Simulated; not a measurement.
# HgSe: how the settings move a single-point run, part 2 of 2

Aim: see which settings change the result for HgSe, by how much, and at what cost. The cell is built on a prototype (rocksalt) and needn't be the phase found in nature.

Reference level DFT, PBE, plane waves, PAW.

## Step 6: Changing settings: ecutwfc 500

input.yaml reads:

```yaml
crystal:
  lattice:
    - [0.0, 2.8693166983, 2.8693166983]
    - [2.8693166983, 0.0, 2.8693166983]
    - [2.8693166983, 2.8693166983, 0.0]
  atoms:
    - { symbol: Hg, position: [0.0, 0.0, 0.0] }
    - { symbol: Se, position: [0.5, 0.5, 0.5] }
kpoints:
  mp_grid: { grid: [6, 6, 6] }
hamiltonian:
  xc: pbe
scf:
  occupations: { method: fermi_dirac, width: 0.02 }
  n_extra_bands: 4
output:
  forces: true
  stress: true
  eigenvalues: true
basis:
  ecutwfc: 500
```

Run with:

```console
> dft run input.yaml --threads 4 --pin off --max-ram 3686MiB --backend cpu --events-out ev --progress --plain --runs-dir out
```

Log:

```text
Warning: RAYON_NUM_THREADS=4 ignored (pool sized by the plan → 4); use --threads N
scf.n_extra_bands = 4 over 18 filled bands (N_el = 36.0): the run solves 22 bands
Engine: dft, x86_64-unknown-linux-gnu
Pseudopotentials: kind: paw
Pseudopotential: Hg, paw, valence charge 20, recommended cutoff 420 eV (normal), Hg.paw
Pseudopotential: Se, paw, valence charge 16, recommended cutoff 420 eV (normal), Se.paw
Functional definition: PBE
  parameter kappa = 0.804
  parameter beta = 0.06672455060314922
  exchange = pbe_x(kappa = kappa, mu = beta*pi^2/3)
  correlation = pbe_c(beta = beta)
Crystal: 2 atoms, lattice volume = 47.246 Å³
Basis set: ecut = 500 eV, 1243 PW (Γ), exchange–correlation on 60×60×60 points (8 copies of the dense FFT grid, shifted against one another)
Bands: 22, of which v1, the nominal top of the filled ones, is band 18 counted from 1 (17 counted from 0)
Symmetry: 48 space group operations
Space group: Fm-3m (ITA 225), of the structure as read, at distance tolerance 3.6e-5 Å
k-points: 16 of 216
Non-local potential: Hg, projectors of the file, l = 0: 3, l = 1: 2, l = 2: 2, l = 3: 1
Non-local potential: Se, projectors of the file, l = 0: 2, l = 1: 2, l = 2: 3, l = 3: 1
PAW form: soft (Blöchl's): semilocal exchange-correlation on the pseudo side does not see the compensation charge
PAW one-centre angular grid: Hg, 590 points (default); XC on 64 Gauss nodes
PAW one-centre angular grid: Se, 590 points (default); XC on 64 Gauss nodes
Initial density: superposition of atomic densities (neutral atoms: chi_scale 0, normalization atom), corrected by the library's trained network
Initial wavefunctions: pseudopotential atomic-orbital guess
Functional: x = pbe(κ = 0.804, μ = 0.2195149727645171), c = pbe(β = 0.06672455060314922)
SCF iter   1: F=—  HF=-19282.627656 eV  |F-HF|=—  |Δ(HF+E_count)|=         —  Δρ=4.30e-3  dr2=1.38e-2  ethr=1.77e-3  ⟨swp⟩=5.8  Hψ=1504  notcnv=0
preconditioner: auto → LDOS  [insulator: Δε(μ)=0.079 eV  Ē_g=11.248 eV  σ=0.020 eV  W_gap=0.68  n_scr=14 (ndim 8)  ℏωp=22.9 eV  f_vac=0.034  D(μ)=1.62/eV (n_scr^D=14)  ε∞_Penn≈5.2  β→1.0]
SCF iter   2: F=—  HF=-19282.624792 eV  |F-HF|=—  |Δ(HF+E_count)|=   2.86e-3  Δρ=2.64e-3  dr2=2.90e-3  ethr=3.84e-5  ⟨swp⟩=2.0  Hψ=671  notcnv=0
SCF iter   3: F=—  HF=-19282.624256 eV  |F-HF|=—  |Δ(HF+E_count)|=   5.36e-4  Δρ=9.19e-4  dr2=4.99e-4  ethr=8.06e-6  ⟨swp⟩=2.0  Hψ=688  notcnv=0
SCF iter   4: F=—  HF=-19282.624044 eV  |F-HF|=—  |Δ(HF+E_count)|=   2.11e-4  Δρ=2.23e-4  dr2=2.93e-5  ethr=1.39e-6  ⟨swp⟩=2.0  Hψ=637  notcnv=0
SCF iter   5: F=—  HF=-19282.624035 eV  |F-HF|=—  |Δ(HF+E_count)|=   9.30e-6  Δρ=5.69e-5  dr2=2.68e-6  ethr=8.13e-8  ⟨swp⟩=2.0  Hψ=567  notcnv=0
SCF iter   6: F=-19282.624034 eV  HF=-19282.624034 eV  |F-HF|=1.27e-8  |Δ(HF+E_count)|=   9.83e-7  Δρ=5.95e-6  dr2=1.99e-8  ethr=2.78e-10  ⟨swp⟩=3.1  Hψ=1579  notcnv=0
SCF 1 converged in 6 iterations: F = -19282.624034 eV  dr2 = 1.99e-8
SCF converged after 6 iterations
Free energy (F): -19282.624034 eV
Harris-Foulkes:  -19282.624034 eV  (|F-HF|=1.27e-8)
Internal energy: -19282.621952 eV  (E = F + TS)
E sigma→0 (E₀):  -19282.622993 eV
Entropy (-TS):   -0.002082 eV (-1.041 meV/atom)
Fermi energy:    11.332913 eV
--- Per-component energies (eV) ---
  E_band       = -776.306432
  E_kinetic    = 721.095257
  E_local      = -4913.304040  (includes V_loc(G=0)·N_el)
  E_nonlocal   = -522.169482
  E_hartree    = 2260.603877
  E_xc         = -324.214149
  E_vxc        = -359.976595  (∫ρ·V_xc dr)
  E_paw        = -11856.130878  (= ΣΔE_a)
  E_vpaw       = -223.160246  (= ΣTr[D̂ρ^β])
  E_aug_tail   = 0.000176  (compensation charges beyond the density's cutoff)
  E_ewald      = -4648.502713
  E_smearing   = -0.002082  (= −TS)
  E_closure    = 0.000000  (closes the sum)
  Σ components = -19282.624034   (vs F -19282.624034, Δ=0.00e0)
--- Forces (eV/Å), atoms counted from 1 ---
  atom   1  Hg    -0.00000000     0.00000000    -0.00000000
  atom   2  Se     0.00000000    -0.00000000    -0.00000000
  max |Σ_I F_I| component: 1.77e-29 eV/Å
--- Stress (GPa, compression-positive) ---
        1.450241       0.000000      -0.000000
        0.000000       1.450241       0.000000
        0.000000       0.000000       1.450241
  P = ⅓ Tr σ = 1.4502 GPa (14.502 kbar)
--- Band table (eV; the first three rows and the last of 16) ---
  k-point 0: bands = ["-102.9749", "-51.4276", "-51.4276", "-51.4276", "-36.1752", "-36.1752", "-36.1745", "-36.1745", "-36.1745", "-2.1698", "4.9805", "4.9805", "5.0058", "5.0058", "5.0058", "10.0844", "10.2742", "10.2742", "10.2742", "20.6092", "20.6092", "20.6092"]
  k-point 1: bands = ["-102.9749", "-51.4279", "-51.4277", "-51.4277", "-36.1752", "-36.1752", "-36.1745", "-36.1745", "-36.1745", "-1.9593", "4.8422", "4.8422", "4.9412", "5.0675", "5.0675", "7.9876", "10.5669", "10.5669", "12.4541", "18.1344", "19.1658", "19.1658"]
  k-point 2: bands = ["-102.9749", "-51.4285", "-51.4278", "-51.4278", "-36.1751", "-36.1751", "-36.1744", "-36.1744", "-36.1744", "-1.4644", "4.5872", "4.5892", "4.5892", "5.2010", "5.2010", "6.5771", "11.1857", "11.1857", "13.9779", "16.2950", "17.2923", "17.2923"]
  k-point 15: bands = ["-102.9749", "-51.4285", "-51.4282", "-51.4281", "-36.1753", "-36.1751", "-36.1745", "-36.1743", "-36.1742", "-1.2064", "4.7787", "4.8605", "5.1086", "5.3661", "5.7057", "7.5439", "7.6116", "8.4866", "12.3403", "18.0458", "18.3612", "19.6034"]
```

Run time: 1.3 s. Hardware: 4 threads of an x86-64 CPU, shared host; peak memory 0.37 GiB.

Changing the cutoff moves the energy by -1.0 meV/atom. More plane waves (500 against 420 eV) lower the energy, so the reference carries about that much basis error.

## Step 7: Changed: n_extra_bands 1

input.yaml reads:

```yaml
crystal:
  lattice:
    - [0.0, 2.8693166983, 2.8693166983]
    - [2.8693166983, 0.0, 2.8693166983]
    - [2.8693166983, 2.8693166983, 0.0]
  atoms:
    - { symbol: Hg, position: [0.0, 0.0, 0.0] }
    - { symbol: Se, position: [0.5, 0.5, 0.5] }
kpoints:
  mp_grid: { grid: [6, 6, 6] }
hamiltonian:
  xc: pbe
scf:
  occupations: { method: fermi_dirac, width: 0.02 }
  n_extra_bands: 1
output:
  forces: true
  stress: true
  eigenvalues: true
```

Run with:

```console
> dft run input.yaml --threads 4 --pin off --max-ram 3686MiB --backend cpu --events-out ev --progress --plain --runs-dir out
```

Log:

```text
Warning: RAYON_NUM_THREADS=4 ignored (pool sized by the plan → 4); use --threads N
scf.n_extra_bands = 1 over 18 filled bands (N_el = 36.0): the run solves 19 bands
[... 9 set-up lines as earlier in the session ...]
Crystal: 2 atoms, lattice volume = 47.246 Å³
Basis set: ecut = 420 eV, 941 PW (Γ), exchange–correlation on 60×60×60 points (8 copies of the dense FFT grid, shifted against one another)
Bands: 19, of which v1, the nominal top of the filled ones, is band 18 counted from 1 (17 counted from 0)
[... 2 set-up lines as earlier in the session ...]
k-points: 16 of 216
[... 8 set-up lines as earlier in the session ...]
SCF iter   1: F=—  HF=-19282.625546 eV  |F-HF|=—  |Δ(HF+E_count)|=         —  Δρ=4.38e-3  dr2=1.38e-2  ethr=1.77e-3  ⟨swp⟩=5.6  Hψ=1218  notcnv=0
preconditioner: auto → LDOS  [insulator: Δε(μ)=0.079 eV  Ē_g=7.629 eV  σ=0.020 eV  W_gap=0.68  n_scr=14 (ndim 8)  ℏωp=22.9 eV  f_vac=0.034  D(μ)=1.62/eV (n_scr^D=14)  ε∞_Penn≈10.0  β→1.0]
SCF iter   2: F=—  HF=-19282.622745 eV  |F-HF|=—  |Δ(HF+E_count)|=   2.80e-3  Δρ=2.58e-3  dr2=2.82e-3  ethr=3.83e-5  ⟨swp⟩=2.2  Hψ=606  notcnv=0
SCF iter   3: F=—  HF=-19282.622224 eV  |F-HF|=—  |Δ(HF+E_count)|=   5.22e-4  Δρ=9.16e-4  dr2=4.87e-4  ethr=7.83e-6  ⟨swp⟩=2.0  Hψ=592  notcnv=0
SCF iter   4: F=—  HF=-19282.622017 eV  |F-HF|=—  |Δ(HF+E_count)|=   2.07e-4  Δρ=1.65e-4  dr2=1.49e-5  ethr=1.35e-6  ⟨swp⟩=2.0  Hψ=529  notcnv=0
SCF iter   5: F=—  HF=-19282.621991 eV  |F-HF|=—  |Δ(HF+E_count)|=   2.61e-5  Δρ=5.09e-5  dr2=1.80e-6  ethr=4.14e-8  ⟨swp⟩=2.0  Hψ=529  notcnv=0
SCF iter   6: F=-19282.621990 eV  HF=-19282.621990 eV  |F-HF|=7.09e-9  |Δ(HF+E_count)|=   7.55e-7  Δρ=5.69e-6  dr2=1.46e-8  ethr=2.78e-10  ⟨swp⟩=3.4  Hψ=1467  notcnv=0
SCF 1 converged in 6 iterations: F = -19282.621990 eV  dr2 = 1.46e-8
SCF converged after 6 iterations
Free energy (F): -19282.621990 eV
Harris-Foulkes:  -19282.621990 eV  (|F-HF|=7.09e-9)
Internal energy: -19282.619909 eV  (E = F + TS)
E sigma→0 (E₀):  -19282.620949 eV
Entropy (-TS):   -0.002081 eV (-1.040 meV/atom)
Fermi energy:    11.333156 eV
--- Per-component energies (eV) ---
  E_band       = -776.246931
  E_kinetic    = 720.976176
  E_local      = -4913.266802  (includes V_loc(G=0)·N_el)
  E_nonlocal   = -522.112026
  E_hartree    = 2260.588988
  E_xc         = -324.187916
  E_vxc        = -359.942849  (∫ρ·V_xc dr)
  E_paw        = -11856.115969  (= ΣΔE_a)
  E_vpaw       = -223.080124  (= ΣTr[D̂ρ^β])
  E_aug_tail   = 0.000353  (compensation charges beyond the density's cutoff)
  E_ewald      = -4648.502713
  E_smearing   = -0.002081  (= −TS)
  E_closure    = 0.000000  (closes the sum)
  Σ components = -19282.621990   (vs F -19282.621990, Δ=0.00e0)
--- Forces (eV/Å), atoms counted from 1 ---
  atom   1  Hg    -0.00000000     0.00000000     0.00000000
  atom   2  Se    -0.00000000     0.00000000    -0.00000000
  max |Σ_I F_I| component: 4.49e-30 eV/Å
--- Stress (GPa, compression-positive) ---
        1.454407       0.000000      -0.000000
        0.000000       1.454407      -0.000000
        0.000000      -0.000000       1.454407
  P = ⅓ Tr σ = 1.4544 GPa (14.544 kbar)
--- Band table (eV; the first three rows and the last of 16) ---
  k-point 0: bands = ["-102.9702", "-51.4252", "-51.4252", "-51.4252", "-36.1721", "-36.1721", "-36.1714", "-36.1714", "-36.1714", "-2.1697", "4.9807", "4.9807", "5.0061", "5.0061", "5.0061", "10.0845", "10.2744", "10.2744", "10.2744"]
  k-point 1: bands = ["-102.9702", "-51.4255", "-51.4253", "-51.4253", "-36.1721", "-36.1721", "-36.1713", "-36.1713", "-36.1713", "-1.9592", "4.8425", "4.8425", "4.9415", "5.0678", "5.0678", "7.9877", "10.5671", "10.5671", "12.4543"]
  k-point 2: bands = ["-102.9702", "-51.4260", "-51.4254", "-51.4254", "-36.1720", "-36.1720", "-36.1713", "-36.1712", "-36.1712", "-1.4642", "4.5874", "4.5894", "4.5894", "5.2013", "5.2013", "6.5773", "11.1860", "11.1860", "13.9782"]
  k-point 15: bands = ["-102.9702", "-51.4261", "-51.4258", "-51.4257", "-36.1721", "-36.1719", "-36.1714", "-36.1712", "-36.1711", "-1.2062", "4.7789", "4.8608", "5.1089", "5.3664", "5.7060", "7.5442", "7.6118", "8.4868", "12.3404"]
```

Wall time 1.2 s (4 threads of an x86-64 CPU, shared host); peak memory 0.35 GiB.

Energy and cycle count are those of the reference, so the change (band count) left the result and the number of cycles as they were.

## Step 8: Changing settings: xc lda

input.yaml reads:

```yaml
crystal:
  lattice:
    - [0.0, 2.8693166983, 2.8693166983]
    - [2.8693166983, 0.0, 2.8693166983]
    - [2.8693166983, 2.8693166983, 0.0]
  atoms:
    - { symbol: Hg, position: [0.0, 0.0, 0.0] }
    - { symbol: Se, position: [0.5, 0.5, 0.5] }
kpoints:
  mp_grid: { grid: [6, 6, 6] }
hamiltonian:
  xc: lda
scf:
  occupations: { method: fermi_dirac, width: 0.02 }
  n_extra_bands: 4
output:
  forces: true
  stress: true
  eigenvalues: true
```

Run with:

```console
> dft run input.yaml --threads 4 --pin off --max-ram 3686MiB --backend cpu --events-out ev --progress --plain --runs-dir out
```

Log:

```text
Warning: RAYON_NUM_THREADS=4 ignored (pool sized by the plan → 4); use --threads N
scf.n_extra_bands = 4 over 18 filled bands (N_el = 36.0): the run solves 22 bands
[... 4 set-up lines as earlier in the session ...]
Functional definition: SPW92
  exchange = slater_x
  correlation = pw_c
Crystal: 2 atoms, lattice volume = 47.246 Å³
Basis set: ecut = 420 eV, 941 PW (Γ)
Bands: 22, of which v1, the nominal top of the filled ones, is band 18 counted from 1 (17 counted from 0)
[... 2 set-up lines as earlier in the session ...]
k-points: 16 of 216
[... 3 set-up lines as earlier in the session ...]
PAW frozen core: Hg, regenerated for the run's functional, and the local potential with it (the file was generated under x = pbe(κ = 0.804, μ = 0.2195149727645171), c = pbe(β = 0.06672455060314922))
PAW frozen core: Se, regenerated for the run's functional, and the local potential with it (the file was generated under x = pbe(κ = 0.804, μ = 0.2195149727645171), c = pbe(β = 0.06672455060314922))
[... 4 set-up lines as earlier in the session ...]
Functional: x = slater, c = lda
SCF iter   1: F=—  HF=-18905.886747 eV  |F-HF|=—  |Δ(HF+E_count)|=         —  Δρ=7.99e-3  dr2=2.65e-2  ethr=1.77e-3  ⟨swp⟩=5.8  Hψ=1496  notcnv=0
preconditioner: auto → LDOS  [insulator: Δε(μ)=0.080 eV  Ē_g=11.133 eV  σ=0.020 eV  W_gap=0.69  n_scr=14 (ndim 8)  ℏωp=22.9 eV  f_vac=0.034  D(μ)=1.60/eV (n_scr^D=14)  ε∞_Penn≈5.2  β→1.0]
SCF iter   2: F=—  HF=-18905.880770 eV  |F-HF|=—  |Δ(HF+E_count)|=   5.98e-3  Δρ=4.12e-3  dr2=6.16e-3  ethr=7.37e-5  ⟨swp⟩=3.0  Hψ=812  notcnv=0
SCF iter   3: F=—  HF=-18905.878445 eV  |F-HF|=—  |Δ(HF+E_count)|=   2.33e-3  Δρ=9.44e-4  dr2=7.00e-4  ethr=1.71e-5  ⟨swp⟩=2.0  Hψ=688  notcnv=0
SCF iter   4: F=—  HF=-18905.878164 eV  |F-HF|=—  |Δ(HF+E_count)|=   2.81e-4  Δρ=2.86e-4  dr2=3.97e-5  ethr=1.95e-6  ⟨swp⟩=2.0  Hψ=638  notcnv=0
SCF iter   5: F=—  HF=-18905.878121 eV  |F-HF|=—  |Δ(HF+E_count)|=   4.34e-5  Δρ=1.07e-4  dr2=6.63e-6  ethr=1.10e-7  ⟨swp⟩=2.0  Hψ=571  notcnv=0
SCF iter   6: F=-18905.878118 eV  HF=-18905.878118 eV  |F-HF|=2.31e-8  |Δ(HF+E_count)|=   3.04e-6  Δρ=6.95e-6  dr2=1.85e-8  ethr=2.78e-10  ⟨swp⟩=3.2  Hψ=1614  notcnv=0
SCF 1 converged in 6 iterations: F = -18905.878118 eV  dr2 = 1.85e-8
SCF converged after 6 iterations
Free energy (F): -18905.878118 eV
Harris-Foulkes:  -18905.878118 eV  (|F-HF|=2.31e-8)
Internal energy: -18905.876124 eV  (E = F + TS)
E sigma→0 (E₀):  -18905.877121 eV
Entropy (-TS):   -0.001993 eV (-0.997 meV/atom)
Fermi energy:    11.004743 eV
--- Per-component energies (eV) ---
  E_band       = -790.936800
  E_kinetic    = 721.221990
  E_local      = -4928.811441  (includes V_loc(G=0)·N_el)
  E_nonlocal   = -507.534220
  E_hartree    = 2259.257289
  E_xc         = -321.762358
  E_vxc        = -359.461461  (∫ρ·V_xc dr)
  E_paw        = -11482.538388  (= ΣΔE_a)
  E_vpaw       = -234.861626  (= ΣTr[D̂ρ^β])
  E_aug_tail   = 0.000262  (compensation charges beyond the density's cutoff)
  E_ewald      = -4648.502713
  E_core_change = 2.793455  (= ΣΔE_core)
  E_smearing   = -0.001993  (= −TS)
  E_closure    = -0.000000  (closes the sum)
  Σ components = -18905.878118   (vs F -18905.878118, Δ=0.00e0)
--- Forces (eV/Å), atoms counted from 1 ---
  atom   1  Hg    -0.00000000     0.00000000    -0.00000000
  atom   2  Se     0.00000000     0.00000000     0.00000000
  max |Σ_I F_I| component: 8.02e-30 eV/Å
--- Stress (GPa, compression-positive) ---
       -4.849630       0.000000      -0.000000
       -0.000000      -4.849630      -0.000000
        0.000000      -0.000000      -4.849630
  P = ⅓ Tr σ = -4.8496 GPa (-48.496 kbar)
--- Band table (eV; the first three rows and the last of 16) ---
  k-point 0: bands = ["-103.4915", "-51.7868", "-51.7868", "-51.7868", "-36.6898", "-36.6898", "-36.6888", "-36.6888", "-36.6888", "-2.5616", "4.6509", "4.6509", "4.6818", "4.6818", "4.6818", "9.5488", "9.9391", "9.9391", "9.9391", "20.2573", "20.2573", "20.2573"]
  k-point 1: bands = ["-103.4915", "-51.7871", "-51.7869", "-51.7869", "-36.6898", "-36.6898", "-36.6888", "-36.6888", "-36.6888", "-2.3506", "4.5126", "4.5126", "4.6142", "4.7441", "4.7441", "7.5614", "10.2334", "10.2334", "12.0092", "17.6857", "18.7354", "18.7354"]
  k-point 2: bands = ["-103.4915", "-51.7876", "-51.7870", "-51.7870", "-36.6897", "-36.6897", "-36.6887", "-36.6887", "-36.6887", "-1.8544", "4.2370", "4.2586", "4.2586", "4.8801", "4.8801", "6.1866", "10.8569", "10.8569", "13.5063", "15.8360", "16.8646", "16.8646"]
  k-point 15: bands = ["-103.4915", "-51.7877", "-51.7874", "-51.7873", "-36.6899", "-36.6897", "-36.6888", "-36.6886", "-36.6885", "-1.5915", "4.4464", "4.5299", "4.7824", "5.0494", "5.3708", "7.1799", "7.1895", "8.1327", "11.9328", "17.6260", "17.8995", "19.1453"]
```

It took 1.2 s on 4 threads of an x86-64 CPU, shared host; peak memory 0.34 GiB.

After a change of functional the difference of the totals has no physical meaning; the pressure goes from 1.5 to -4.8 GPa. At this fixed cell a lower pressure means that this functional prefers a smaller volume than the reference.

## Step 9: All runs together

This closing draws on all 2 parts.

```tsv
run	ending	energy change	pressure (GPa)	gap (eV)	force (eV/Å)	cycles	time
reference	converged	0	1.5	0.00	0.00	6	1.2 s
1: mixing.ndim 2	converged	0.0 meV/atom	1.5	0.00	0.00	8	1.3 s
2: dispersion d4	converged	-421.2 meV/atom (offset of the dispersion model)	-1.3	0.00	0.00	6	1.2 s
3: mixing.beta 0.05	converged	0.0 meV/atom	1.5	0.00	0.00	7	1.3 s
4: ecutwfc 500	converged	-1.0 meV/atom	1.5	0.00	0.00	6	1.3 s
5: n_extra_bands 1	converged	0.0 meV/atom	1.5	0.00	0.00	6	1.2 s
6: xc lda	converged	not comparable	-4.8	0.00	0.00	6	1.2 s
```

Residual by cycle in the longest SCF loop of each run; runs are numbered as in the table. The quantity is the density residual dr2, in eV.

```tsv
cycle	reference	run 1	run 2	run 3	run 4	run 5	run 6
1	0.0139	0.0139	0.0139	0.0139	0.0138	0.0138	0.0265
2	0.00274	0.00274	0.00274	0.0131	0.0029	0.00282	0.00616
3	4.7e-4	4.7e-4	4.7e-4	4.4e-4	5.0e-4	4.9e-4	7.0e-4
4	1.3e-5	5.0e-5	1.3e-5	1.2e-4	2.9e-5	1.5e-5	4.0e-5
5	1.7e-6	1.3e-5	1.7e-6	1.9e-6	2.7e-6	1.8e-6	6.6e-6
6	1.1e-8	1.6e-6	1.1e-8	1.3e-7	2.0e-8	1.5e-8	1.9e-8
7	-	4.1e-7	-	4.3e-9	-	-	-
8	-	5.7e-8	-	-	-	-	-
```

What this shows: Of the converged runs whose energies compare with the reference's, «ecutwfc 500» moves the energy most (-1.0 meV/atom). The pressure spans -4.8 to 1.5 GPa over the reference and the converged variants. 
